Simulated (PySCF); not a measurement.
**CISD/STO-6G run of GeSe (Germanium monoselenide)**

What is the vertical ionisation energy of GeSe (Germanium monoselenide) at CISD/STO-6G? Input form: a Python script.

Program for the calculation: PySCF 2.14.0.

19 further runs of the same task are left out: 11 that didn't finish, 8 set aside as unsound or not needed.

### Step 1. Starting point

The species is GeSe (2 atoms), meant as a singlet with charge 0. As SMILES, `[Ge-]#[Se+]`. The bond length is the measured one.

Bond lengths: Ge1–Se2 2.135 Å.

### Step 2. The energy at CISD/STO-6G

calc.py reads:

```python
from pyscf import gto, ci

mol = gto.M(
    atom='''
Ge       0.000000       0.000000       0.000000
Se       0.000000       0.000000       2.134629
''',
    basis='sto-6g',
    verbose=3,
    max_memory=1860,
)

calc0 = mol.RHF()
calc0.conv_tol = 1e-10
calc0.kernel()
if not calc0.converged:
    calc0 = calc0.newton().run(calc0.mo_coeff, calc0.mo_occ)

cisd = ci.CISD(calc0, frozen=18)
cisd.kernel()
e_final = cisd.e_tot
print(f'total energy: {e_final:.8f} hartree')
```

The run is started by

```
$ OMP_NUM_THREADS=1 python calc.py
```

What it wrote:

```text
converged SCF energy = -4451.96404827058
E(RCISD) = -4452.041884618283  E_corr = -0.07783634769865966
total energy: -4452.04188462 hartree
```

Run time: 2.3 s. Hardware: 1 thread of Arm Neoverse V1, shared host; peak memory 0.12 GiB.

### Step 3. The doublet cation

mol.xyz reads:

```xyz
2
GeSe
Ge     0.000000     0.000000     0.000000
Se     0.000000     0.000000     2.134629
```

job.py reads:

```python
from pyscf import gto, scf, ci

system = gto.M(
    atom='mol.xyz',
    spin=1,
    max_memory=1860,
    charge=1,
    verbose=3,
    basis='sto-6g',
)

calc0 = scf.UHF(system)
calc0.conv_tol = 1e-10
calc0.kernel()
if not calc0.converged:
    calc0 = calc0.newton().run(calc0.mo_coeff, calc0.mo_occ)

cisd = ci.CISD(calc0, frozen=18)
cisd.kernel()
energy = cisd.e_tot
print('E(%s) = %.9f' % ('CISD', energy))
```

The run is started by

```
$ OMP_NUM_THREADS=1 python job.py
```

What it wrote:

```text
SCF not converged.
SCF energy = -4451.71714907312 after 50 cycles  <S^2> = 0.84602524  2S+1 = 2.0938245
converged SCF energy = -4451.72511971531  <S^2> = 1.5492674  2S+1 = 2.6827354
E(UCISD) = -4451.801784226369  E_corr = -0.07666451106296916
E(CISD) = -4451.801784226
```

Run time: 2.9 s. Hardware: 1 thread of Arm Neoverse V1, shared host; peak memory 0.12 GiB.

### Step 4. Results

At CISD/STO-6G, 18 core orbitals frozen:

| quantity | value |
| --- | --- |
| singlet GeSe: total energy | -4452.04188 Eh |
| singlet GeSe: dipole moment (Hartree–Fock density) | 2.73 D |
| singlet GeSe: HOMO energy (Hartree–Fock orbitals) | -6.77 eV |
| singlet GeSe: LUMO energy (Hartree–Fock orbitals) | 4.44 eV |
| singlet GeSe: HOMO–LUMO gap (Hartree–Fock orbitals) | 11.21 eV |
| singlet GeSe: correlation energy (18 core orbitals frozen) | -77.8 mEh |
| doublet cation: total energy | -4451.80178 Eh |
| doublet cation: HOMO energy (Hartree–Fock orbitals) (highest over α and β) | -14.35 eV |
| doublet cation: LUMO energy (Hartree–Fock orbitals) (lowest over α and β) | -5.54 eV |
| doublet cation: correlation energy (18 core orbitals frozen) | -76.7 mEh |
| doublet cation: ⟨S²⟩ of the reference determinant | 1.549 |
| vertical ionisation energy (to the doublet cation) | 6.533 eV |

In words: The vertical ionisation energy comes to 6.53 eV (630 kJ/mol). In a minimal basis such a difference can be off by several eV, whatever the method. ⟨S²⟩ (doublet cation) is 1.55 where a pure doublet has 0.75: the reference is spin-contaminated.
